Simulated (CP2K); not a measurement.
**SiAsH3O (SMILES O1[SiH2][AsH]1) at PM6**

What is the vertical electron affinity of SiAsH3O at PM6? 

The calculation is run with CP2K 2026.2.

3 further runs of the same task are left out: 1 that didn't finish, 2 set aside as unsound or not needed.

## (1) The structure to begin with

SiAsH3O has 6 atoms, charge 0, and is taken as a singlet. SMILES: `O1[SiH2][AsH]1`. The shape comes from GFN2-xTB, which is rough for such elements, and wasn't checked as a minimum.

Bond lengths: O1–Si2 1.616 Å, O1–As3 1.933 Å, Si2–As3 2.268 Å, Si2–H4 1.455 Å, Si2–H5 1.456 Å, As3–H6 1.515 Å. Angles: O1–Si2–As3 56.8°, Si2–O1–As3 78.9°, O1–As3–Si2 44.4°, O1–Si2–H4 113.9°, O1–Si2–H5 114.3°, As3–Si2–H4 119.2°, As3–Si2–H5 121.4°, O1–As3–H6 94.1°, Si2–As3–H6 93.4°, H4–Si2–H5 116.2°.

## (2) A single-point energy at PM6

molecule.xyz reads:

```xyz
6

O      0.722650    -1.025760     0.077180
Si    -0.273880    -0.001830    -0.677660
As    -0.259100    -0.290400     1.571710
H     -1.303400    -0.656560    -1.471230
H      0.392010     1.132920    -1.300460
H      0.721720     0.841630     1.800450
```

calc.inp reads:

```
&GLOBAL
    PROJECT calc
    RUN_TYPE ENERGY
    PRINT_LEVEL MEDIUM
&END GLOBAL
&FORCE_EVAL
    METHOD Quickstep
    &DFT
        &QS
            METHOD PM6
            EPS_DEFAULT 1.0E-10
            &SE
                &COULOMB
                    CUTOFF [angstrom] 50
                    RC_RANGE [angstrom] 0
                &END COULOMB
                &EXCHANGE
                    CUTOFF [angstrom] 50
                    RC_RANGE [angstrom] 0
                &END EXCHANGE
            &END SE
        &END QS
        &POISSON
            PERIODIC NONE
            POISSON_SOLVER ANALYTIC
        &END POISSON
        &SCF
            SCF_GUESS ATOMIC
            EPS_SCF 1.0E-07
            MAX_SCF 100
            ADDED_MOS 8
            &DIAGONALIZATION
                ALGORITHM STANDARD
            &END DIAGONALIZATION
            &MIXING
                METHOD DIRECT_P_MIXING
                ALPHA 0.4
            &END MIXING
        &END SCF
        &PRINT
            &MOMENTS
                PERIODIC F
                REFERENCE COM
                MAX_MOMENT 1
            &END MOMENTS
            &MO ON
                ENERGIES T
                OCCUPATION_NUMBERS T
                NDIGITS 6
                &EACH
                    QS_SCF 0
                &END EACH
                ADD_LAST NUMERIC
            &END MO
            &HIRSHFELD OFF
            &END HIRSHFELD
        &END PRINT
    &END DFT
    &SUBSYS
        &CELL
            ABC 10 10.2 11.3
            PERIODIC NONE
        &END CELL
        &TOPOLOGY
            COORD_FILE_NAME molecule.xyz
            COORD_FILE_FORMAT XYZ
            &CENTER_COORDINATES
            &END CENTER_COORDINATES
        &END TOPOLOGY
    &END SUBSYS
&END FORCE_EVAL
```

Launch:

```bash
$ OMP_NUM_THREADS=1 cp2k.psmp -i calc.inp -o calc.out
```

Log:

```text
CP2K| version string:                                       CP2K version 2026.2
 CP2K| Input file name                                                  calc.inp

 GLOBAL| Basis set file name                                           BASIS_SET
 GLOBAL| Potential file name                                           POTENTIAL
 GLOBAL| Coordinate file name                                       molecule.xyz
 GLOBAL| Method name                                                        CP2K
 GLOBAL| Project name                                                       calc
 GLOBAL| Run type                                                         ENERGY
 GLOBAL| FFT library                                                       FFTW3
 GLOBAL| Diagonalization library                                       ScaLAPACK
 GLOBAL| Global print level                                               MEDIUM
 GLOBAL| Total number of message passing processes                             1
 GLOBAL| Number of threads for this process                                    1
 GLOBAL| CPU model name                                                  UNKNOWN

 CELL| Volume [angstrom^3]:                                          1152.600000
 CELL| Vector a [angstrom]:      10.000     0.000     0.000   |a| =    10.000000
 CELL| Vector b [angstrom]:       0.000    10.200     0.000   |b| =    10.200000
 CELL| Vector c [angstrom]:       0.000     0.000    11.300   |c| =    11.300000
 CELL| Angle (b,c), alpha [degree]:                                    90.000000
 CELL| Angle (a,c), beta  [degree]:                                    90.000000
 CELL| Angle (a,b), gamma [degree]:                                    90.000000
 CELL| Numerically orthorhombic:                                             YES
 CELL| Periodicity                                                          NONE

 GENERATE|  Preliminary Number of Bonds generated:                             0
 GENERATE|  Achieved consistency in connectivity generation.

                                   2008 - 2015

 SEMIEMPIRICAL|                             Coulomb Integral cutoff/taper values
 SEMIEMPIRICAL| Cutoff [a.u.]                                             94.486
 SEMIEMPIRICAL| Taper  [a.u.]                                             94.486
 SEMIEMPIRICAL| Range  [a.u.]                                              0.000

 SEMIEMPIRICAL|                            Exchange Integral cutoff/taper values
 SEMIEMPIRICAL| Cutoff [a.u.]                                             94.486
 SEMIEMPIRICAL| Taper  [a.u.]                                             94.486
 SEMIEMPIRICAL| Range  [a.u.]                                              0.000

 ATOMIC KIND INFORMATION

  1. Atomic kind: O                                     Number of atoms:       1

     Orbital Basis Set                                             Oxygen_STO-6G

       Number of orbital shell sets:                                           2
       Number of orbital shells:                                               2
       Number of primitive Cartesian functions:                               12
       Number of Cartesian basis functions:                                    4
       Number of spherical basis functions:                                    4
       Norm type:                                                              2

     AE Potential information for                                         Oxygen
       Gaussian exponent of the core charge distribution:               3.753049
       Electronic configuration (s p d ...):                       2   4   0   0

  2. Atomic kind: Si                                    Number of atoms:       1

     Orbital Basis Set                                            Silicon_STO-6G

       Number of orbital shell sets:                                           3
       Number of orbital shells:                                               3
       Number of primitive Cartesian functions:                               18
       Number of Cartesian basis functions:                                   10
       Number of spherical basis functions:                                    9
       Norm type:                                                              2

     AE Potential information for                                        Silicon
       Gaussian exponent of the core charge distribution:               1.623245
       Electronic configuration (s p d ...):                       2   2   0   0

  3. Atomic kind: As                                    Number of atoms:       1

     Orbital Basis Set                                            Arsenic_STO-6G

       Number of orbital shell sets:                                           3
       Number of orbital shells:                                               3
       Number of primitive Cartesian functions:                               18
       Number of Cartesian basis functions:                                   10
       Number of spherical basis functions:                                    9
       Norm type:                                                              2

     AE Potential information for                                        Arsenic
       Gaussian exponent of the core charge distribution:               1.388889
       Electronic configuration (s p d ...):                       2   3   0   0

  4. Atomic kind: H                                     Number of atoms:       3

     Orbital Basis Set                                           Hydrogen_STO-6G

       Number of orbital shell sets:                                           1
       Number of orbital shells:                                               1
       Number of primitive Cartesian functions:                                6
       Number of Cartesian basis functions:                                    1
       Number of spherical basis functions:                                    1
       Norm type:                                                              2

     AE Potential information for                                       Hydrogen
       Gaussian exponent of the core charge distribution:              12.500000
       Electronic configuration (s p d ...):                       1   0   0   0

 MOLECULE KIND INFORMATION

 All atoms are their own molecule, skipping detailed information

 TOTAL NUMBERS AND MAXIMUM NUMBERS

  Total number of            - Atomic kinds:                                   4
                             - Atoms:                                          6
                             - Shell sets:                                    11
                             - Shells:                                        11
                             - Primitive Cartesian functions:                 66
                             - Cartesian basis functions:                     27
                             - Spherical basis functions:                     25

  Maximum angular momentum of the orbital basis functions:                     2

 MODULE QUICKSTEP: ATOMIC COORDINATES IN ANGSTROM

   Atom Kind Element         X             Y             Z       Z(eff)     Mass
      1    1 O     8      6.013025      4.020660      5.562570   6.0000  15.9994
      2    2 Si   14      5.016495      5.044590      4.807730   4.0000  28.0855
      3    3 As   33      5.031275      4.756020      7.057100   5.0000  74.9216
      4    4 H     1      3.986975      4.389860      4.014160   1.0000   1.0079
      5    4 H     1      5.682385      6.179340      4.184930   1.0000   1.0079
      6    4 H     1      6.012095      5.888050      7.285840   1.0000   1.0079

 SCF PARAMETERS         Density guess:                                    ATOMIC
                        --------------------------------------------------------
                        max_scf:                                             100
                        max_scf_history:                                       0
                        max_diis:                                              4
                        --------------------------------------------------------
                        eps_scf:                                        1.00E-07
                        eps_scf_history:                                0.00E+00
                        eps_diis:                                       1.00E-01
                        eps_eigval:                                     1.00E-05
                        --------------------------------------------------------
                        level_shift [a.u.]:                             0.000000
                        added MOs                                         8    0
                        --------------------------------------------------------
                        Mixing method:                           DIRECT_P_MIXING
                        --------------------------------------------------------
                        No outer SCF

 PW_GRID| Information for grid number                                          1
 PW_GRID| Cutoff [a.u.]                                                      1.0
 PW_GRID| spherical cutoff:                                                   NO
 PW_GRID|   Bounds   1             -4       4                Points:           9
 PW_GRID|   Bounds   2             -4       4                Points:           9
 PW_GRID|   Bounds   3             -4       4                Points:           9
 PW_GRID| Volume element (a.u.^3)   10.67         Volume (a.u.^3)      7778.1304
 PW_GRID| Grid span                                                    FULLSPACE

 POISSON| Solver                                                        ANALYTIC
 POISSON| Periodicity                                                       NONE

 Extrapolation method: initial_guess

 Number of electrons:                                                         18
 Number of occupied orbitals:                                                  9
 Number of molecular orbitals:                                                17

 Number of orbital functions:                                                 25
 Number of independent orbital functions:                                     25

 SCF WAVEFUNCTION OPTIMIZATION

  Step     Update method      Time    Convergence         Total energy    Change
  ------------------------------------------------------------------------------
     1 P_Mix/Diag. 0.40E+00    0.0     0.70357289       -15.9622186397 -1.60E+01
     2 P_Mix/Diag. 0.40E+00    0.0     0.41196838       -17.1472029434 -1.18E+00
     3 P_Mix/Diag. 0.40E+00    0.0     0.24116676       -17.9800809916 -8.33E-01
     4 P_Mix/Diag. 0.40E+00    0.0     0.14119863       -18.5366524663 -5.57E-01
     5 P_Mix/Diag. 0.40E+00    0.0     0.09631327       -18.8953618345 -3.59E-01
     6 DIIS/Diag.  0.76E-02    0.0     0.14562563       -19.1215532072 -2.26E-01
     7 P_Mix/Diag. 0.40E+00    0.0     0.01805825       -19.4894783310 -3.68E-01
     8 DIIS/Diag.  0.10E-02    0.0     0.02363118       -19.4896201910 -1.42E-04
     9 DIIS/Diag.  0.18E-02    0.0     0.00624278       -19.4901688820 -5.49E-04
    10 DIIS/Diag.  0.23E-02    0.0     0.00448159       -19.4900838546  8.50E-05
    11 DIIS/Diag.  0.17E-02    0.0     0.02785481       -19.4901367029 -5.28E-05
    12 DIIS/Diag.  0.42E-02    0.0     0.04448801       -19.4894519984  6.85E-04
    13 DIIS/Diag.  0.12E-03    0.0     0.00061354       -19.4902527026 -8.01E-04
    14 DIIS/Diag.  0.46E-04    0.0     0.00020553       -19.4902529153 -2.13E-07
    15 DIIS/Diag.  0.14E-04    0.0     0.00009207       -19.4902529480 -3.28E-08
    16 DIIS/Diag.  0.37E-05    0.0     0.00002328       -19.4902529539 -5.86E-09
    17 DIIS/Diag.  0.16E-05    0.0     0.00001219       -19.4902529544 -4.90E-10
    18 DIIS/Diag.  0.63E-06    0.0     0.00000288       -19.4902529545 -9.42E-11
    19 DIIS/Diag.  0.37E-06    0.0     0.00000286       -19.4902529545 -1.14E-11
    20 DIIS/Diag.  0.16E-06    0.0     0.00000077       -19.4902529545 -4.22E-12
    21 DIIS/Diag.  0.10E-06    0.0     0.00000035       -19.4902529545 -4.90E-13
    22 DIIS/Diag.  0.72E-07    0.0     0.00000036       -19.4902529545 -1.10E-13
    23 DIIS/Diag.  0.50E-07    0.0     0.00000027       -19.4902529545 -1.14E-13
    24 DIIS/Diag.  0.58E-07    0.0     0.00000021       -19.4902529545  4.62E-14
    25 DIIS/Diag.  0.42E-07    0.0     0.00000011       -19.4902529545 -4.62E-14
    26 DIIS/Diag.  0.34E-07    0.0     0.00000007       -19.4902529545 -1.78E-14

  *** SCF run converged in    26 steps ***

  Core-core repulsion energy [eV]:                            657.44478344079153
  Core Hamiltonian energy [eV]:                              -868.29152932795830
  Two-electron integral energy [eV]:                         -639.02001743757171
  Electronic energy [eV]:                                   -1187.80153804674410

  Total energy [eV]:                                         -530.35675460595257

  Atomic reference energy [eV]:                               529.42121249419711
  Heat of formation [kcal/mol]:                               -21.57411532620722

 MO| EIGENVALUES AND OCCUPATION NUMBERS
 MO|
 MO|  Index      Eigenvalue [a.u.]        Eigenvalue [eV]             Occupation
 MO|      1              -1.049937             -28.570232               2.000000
 MO|      2              -0.664817             -18.090585               2.000000
 MO|      3              -0.621215             -16.904118               2.000000
 MO|      4              -0.529836             -14.417570               2.000000
 MO|      5              -0.475184             -12.930411               2.000000
 MO|      6              -0.447283             -12.171193               2.000000
 MO|      7              -0.414014             -11.265887               2.000000
 MO|      8              -0.379005             -10.313249               2.000000
 MO|      9              -0.323649              -8.806946               2.000000
 MO|     10              -0.017077              -0.464699               0.000000
 MO|     11              -0.005393              -0.146742               0.000000
 MO|     12               0.020648               0.561857               0.000000
 MO|     13               0.026366               0.717464               0.000000
 MO|     14               0.062446               1.699249               0.000000
 MO|     15               0.087873               2.391149               0.000000
 MO|     16               0.088498               2.408156               0.000000
 MO|     17               0.123047               3.348275               0.000000
 MO| Sum:                                                              18.000000
 MO| E(Fermi):           -0.323649 a.u.         -8.806946 eV
 MO| Band gap:            0.306572 a.u.          8.342247 eV

 POPULATION ANALYSIS

  # Atom   Element   Kind        Atomic population                    Net charge
       1      O         1                 6.660979                     -0.660979
       2      Si        2                 3.656528                      0.343472
       3      As        3                 4.655693                      0.344307
       4      H         4                 1.013648                     -0.013648
       5      H         4                 1.017311                     -0.017311
       6      H         4                 0.995841                      0.004159
 # Total charge                          18.000000                     -0.000000

 SE_DIPOLE| Dipole type                                             non-periodic
 SE_DIPOLE| Moment [a.u.]           0.87041955      -1.19609045      -0.31635151
 SE_DIPOLE| Moment [Debye]          2.21238561      -3.04015839      -0.80408526
 SE_DIPOLE| Derivative [a.u.]       0.00000000       0.00000000       0.00000000

 ENERGY| Total FORCE_EVAL ( QS ) energy [hartree]            -19.490252954487971

 MEMORY| Estimated peak process memory [MiB]                                 138

 -------------------------------------------------------------------------------
 ----                             MULTIGRID INFO                            ----
 -------------------------------------------------------------------------------
 total grid count     :          2970              cutoff [a.u.]            1.00

 -------------------------------------------------------------------------------
 -                                                                             -
 -                                T I M I N G                                  -
 -                                                                             -
 -------------------------------------------------------------------------------
 SUBROUTINE                       CALLS  ASD         SELF TIME        TOTAL TIME
                                MAXIMUM       AVERAGE  MAXIMUM  AVERAGE  MAXIMUM
 CP2K                                 1  1.0    0.002    0.002    0.037    0.037
 qs_energies                          1  2.0    0.000    0.000    0.029    0.029
 scf_env_do_scf                       1  3.0    0.000    0.000    0.028    0.028
 scf_env_do_scf_inner_loop           26  4.0    0.001    0.001    0.028    0.028
 qs_scf_new_mos                      26  5.0    0.000    0.000    0.019    0.019
 calculate_dm_sparse                 26  6.0    0.000    0.000    0.011    0.011
 cp_dbcsr_plus_fm_fm_t               26  7.0    0.000    0.000    0.011    0.011
 dbcsr_multiply_generic              26  8.0    0.001    0.001    0.008    0.008
 qs_ks_update_qs_env                 26  5.0    0.000    0.000    0.007    0.007
 rebuild_ks_matrix                   26  6.0    0.000    0.000    0.006    0.006
 build_se_fock_matrix                26  7.0    0.000    0.000    0.006    0.006
 build_fock_matrix_coulomb           26  8.0    0.001    0.001    0.004    0.004
 make_m2s                            52  9.0    0.000    0.000    0.004    0.004
 dbcsr_finalize                     455 10.2    0.001    0.001    0.003    0.003
 qs_init_subsys                       1  2.0    0.000    0.000    0.003    0.003
 -------------------------------------------------------------------------------

 -------------------------------------------------------------------------------
```

Wall time 0.24 s (1 thread of Arm Neoverse V2, shared host).

(Continued in part 2 of 2.)
